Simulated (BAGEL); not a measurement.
# C2H6Cl2Si (dichlorodimethylsilane), step by step

Wanted: a single-point energy (HF/def2-SV(P)), then a single-point energy (NEVPT2(2,2)/def2-SV(P)) of C2H6Cl2Si (dichlorodimethylsilane). 

The calculation is run with BAGEL 1.2.2.

**1. Starting point**

C2H6Cl2Si: 11 atoms, total charge 0, spin state singlet. SMILES: `C[Si](C)(Cl)Cl`. The shape is that of a PBE0-D4/def2-TZVP optimisation.

Bond lengths: C1–Si2 1.851 Å, Si2–C3 1.851 Å, Si2–Cl4 2.058 Å, Si2–Cl5 2.058 Å, C1–H6 1.093 Å, C1–H7 1.091 Å, C1–H8 1.093 Å, C3–H9 1.093 Å, C3–H10 1.091 Å, C3–H11 1.093 Å. Some angles: C1–Si2–C3 114.5°, C1–Si2–Cl4 108.6°, C1–Si2–Cl5 108.6°, C3–Si2–Cl4 108.6°, C3–Si2–Cl5 108.6°, Cl4–Si2–Cl5 107.7°, Si2–C1–H6 110.3°, Si2–C1–H7 110.5°, Si2–C1–H8 110.3°, Si2–C3–H9 110.3°.

**2. The energy at HF/def2-SV(P) (density fitting with svp-jkfit) (run 1)**

Contents of hf.json:

```json
{ "bagel": [

{
  "title": "molecule",
  "basis": "def2-sv_p_.json",
  "df_basis": "svp-jkfit",
  "geometry": [
    { "atom": "C", "xyz": [    -2.78693785,     0.49192973,     1.07644280 ] },
    { "atom": "Si", "xyz": [     0.09342050,     0.75734176,    -0.88891016 ] },
    { "atom": "C", "xyz": [     2.67193290,    -1.42415808,     0.01764815 ] },
    { "atom": "Cl", "xyz": [    -0.86518087,     0.07473489,    -4.59589141 ] },
    { "atom": "Cl", "xyz": [     1.41804293,     4.40723439,    -0.66456188 ] },
    { "atom": "H", "xyz": [    -2.34493091,     0.89963814,     3.05188690 ] },
    { "atom": "H", "xyz": [    -4.22346986,     1.82705903,     0.43813111 ] },
    { "atom": "H", "xyz": [    -3.56463574,    -1.41688263,     0.95149411 ] },
    { "atom": "H", "xyz": [     3.25863617,    -1.06786912,     1.96516210 ] },
    { "atom": "H", "xyz": [     4.30478855,    -1.16581362,    -1.21553042 ] },
    { "atom": "H", "xyz": [     2.03825860,    -3.38342235,    -0.13587131 ] }
  ]
},

{ "title": "hf" },

{ "title": "print", "file": "orbitals.molden", "orbitals": true }

]}
```

The basis set def2-SV(P) is read from a file made from the Basis Set Exchange's data (not shown).

The run is started by

```
$ BAGEL_NUM_THREADS=1 BAGEL hf.json > hf.out
```

Standard output:

```text
* using 1 threads per process

  ===============================================================
  ===============================================================

  *** Geometry ***

  { "atom" : "C", "xyz" : [     -2.786938,      0.491930,      1.076443 ] },
  { "atom" : "Si", "xyz" : [      0.093421,      0.757342,     -0.888910 ] },
  { "atom" : "C", "xyz" : [      2.671933,     -1.424158,      0.017648 ] },
  { "atom" : "Cl", "xyz" : [     -0.865181,      0.074735,     -4.595891 ] },
  { "atom" : "Cl", "xyz" : [      1.418043,      4.407234,     -0.664562 ] },
  { "atom" : "H", "xyz" : [     -2.344931,      0.899638,      3.051887 ] },
  { "atom" : "H", "xyz" : [     -4.223470,      1.827059,      0.438131 ] },
  { "atom" : "H", "xyz" : [     -3.564636,     -1.416883,      0.951494 ] },
  { "atom" : "H", "xyz" : [      3.258636,     -1.067869,      1.965162 ] },
  { "atom" : "H", "xyz" : [      4.304789,     -1.165814,     -1.215530 ] },
  { "atom" : "H", "xyz" : [      2.038259,     -3.383422,     -0.135871 ] },

  Number of auxiliary basis functions:      642

  Since a DF basis is specified, we compute 2- and 3-index integrals:
    o Being stored without compression. Storage requirement is 0.045 GB

  Number of basis functions:       94
  Number of electrons      :       66

    * METHOD: MOLECULE                             0.30

  *** RHF ***

  === Nuclear Repulsion ===
   364.6542612391

      * DIIS with orbital gradients will be used.

  === RHF iteration (def2-sv_p_.json) ===
      0      -1286.69002551          0.01214572           0.10
      1      -1286.82184889          0.00507658           0.09
      2      -1286.84194338          0.00096389           0.10
      3      -1286.84303943          0.00012580           0.10
      4      -1286.84305576          0.00003370           0.10
      5      -1286.84305722          0.00000816           0.10
      6      -1286.84305729          0.00000233           0.10
      7      -1286.84305730          0.00000042           0.09
      8      -1286.84305730          0.00000007           0.09
      9      -1286.84305730          0.00000002           0.10
     10      -1286.84305730          0.00000001           0.10
    * SCF iteration converged.

    * Permanent dipole moment:
           (    0.077945,     0.631884,    -0.741602) a.u.

    * METHOD: HF                                   1.27

    * METHOD: PRINT                                0.02

  ===============================================================
```

It took 1.8 s on 1 thread of AMD EPYC 9R45 (Zen 5), shared host; peak memory 0.19 GiB.

**3. The energy at NEVPT2(2,2)/def2-SV(P) (density fitting with svp-jkfit) (run 2)**

Contents of job.json:

```json
{ "bagel" : [

{
  "title" : "molecule",
  "basis" : "def2-sv_p_.json",
  "df_basis" : "svp-jkfit",
  "angstrom" : false,
  "geometry" : [
    { "atom" : "C", "xyz" : [    -2.78693785,     0.49192973,     1.07644280 ] },
    { "atom" : "Si", "xyz" : [     0.09342050,     0.75734176,    -0.88891016 ] },
    { "atom" : "C", "xyz" : [     2.67193290,    -1.42415808,     0.01764815 ] },
    { "atom" : "Cl", "xyz" : [    -0.86518087,     0.07473489,    -4.59589141 ] },
    { "atom" : "Cl", "xyz" : [     1.41804293,     4.40723439,    -0.66456188 ] },
    { "atom" : "H", "xyz" : [    -2.34493091,     0.89963814,     3.05188690 ] },
    { "atom" : "H", "xyz" : [    -4.22346986,     1.82705903,     0.43813111 ] },
    { "atom" : "H", "xyz" : [    -3.56463574,    -1.41688263,     0.95149411 ] },
    { "atom" : "H", "xyz" : [     3.25863617,    -1.06786912,     1.96516210 ] },
    { "atom" : "H", "xyz" : [     4.30478855,    -1.16581362,    -1.21553042 ] },
    { "atom" : "H", "xyz" : [     2.03825860,    -3.38342235,    -0.13587131 ] }
  ]
},

{ "title" : "hf" },

{ "title" : "casscf", "nstate" : 1, "nact" : 2, "nclosed" : 32, "active" : [26, 41], "maxiter" : 200, "natocc" : true },

{ "title" : "nevpt2", "nstate" : 1, "nact" : 2, "nclosed" : 32, "active" : [26, 41], "maxiter" : 200, "natocc" : true, "ncore" : 17 },

{ "title" : "print", "file" : "orbitals.molden", "orbitals" : true }

]}
```

The basis set def2-SV(P) is read from a file made from the Basis Set Exchange's data (not shown).

The run is started by

```
$ BAGEL_NUM_THREADS=1 BAGEL job.json > job.out
```

Standard output:

```text
* using 1 threads per process

  ===============================================================
  ===============================================================

  *** Geometry ***

  { "atom" : "C", "xyz" : [     -2.786938,      0.491930,      1.076443 ] },
  { "atom" : "Si", "xyz" : [      0.093421,      0.757342,     -0.888910 ] },
  { "atom" : "C", "xyz" : [      2.671933,     -1.424158,      0.017648 ] },
[... 7 lines of this table left out ...]
  { "atom" : "H", "xyz" : [      2.038259,     -3.383422,     -0.135871 ] },

  Number of auxiliary basis functions:      642

  Since a DF basis is specified, we compute 2- and 3-index integrals:
    o Being stored without compression. Storage requirement is 0.045 GB

  Number of basis functions:       94
  Number of electrons      :       66

    * METHOD: MOLECULE                             0.28

  *** RHF ***

[... 11 lines left out ...]
    * SCF iteration converged.
[... 1 line left out ...]
    * Permanent dipole moment:
[... 23 lines left out ...]
      1  0     -1286.84490005     7.60e-05      0.43
[... 9 lines of this table left out ...]
      6  0     -1286.84500604     2.62e-09      0.63

    * Second-order optimization converged. *

     guess   0:   closed 1.                   open ..

  === FCI iteration ===

      0  0     -1286.84305467     3.02e-02      0.00
      1  0     -1286.84500524     4.44e-04      0.00
      2  0 *   -1286.84500604     4.00e-16      0.00

     * ci vector, state   0, <S^2> = 0.0000
       2.     0.9994790581

    * METHOD: CASSCF                               4.03

    * freezing 17 orbitals

  === DF-NEVPT2 calculation ===

    * 3-index integral transformation done
    * assembly done

      NEVPT2 correlation energy:   -0.6069807875      0.16

          (+0)     -0.5150122142
          (+0)'    -0.0212974215
          (+1)     -0.0172535471
          (+1)'    -0.0000000000
          (+2)     -0.0015038395
          (-1)     -0.0474937330
          (-1)'     0.0000000000
          (-2)     -0.0044200322

      NEVPT2 total energy:       -1287.4519868253

    * METHOD: NEVPT2                               0.33

    * METHOD: PRINT                                0.02

  ===============================================================
```

Wall time 6.3 s (1 thread of AMD EPYC 9R45 (Zen 5), shared host); peak memory 0.2 GiB.

**4. What came out**

```
                                   quantity           value
         run 1, HF/def2-SV(P): total energy  -1286.84306 Eh
        run 1, HF/def2-SV(P): dipole moment          2.48 D
          run 1, HF/def2-SV(P): HOMO energy       -11.82 eV
          run 1, HF/def2-SV(P): LUMO energy         4.31 eV
        run 1, HF/def2-SV(P): HOMO–LUMO gap        16.12 eV
run 2, NEVPT2(2,2)/def2-SV(P): total energy  -1287.45199 Eh
```
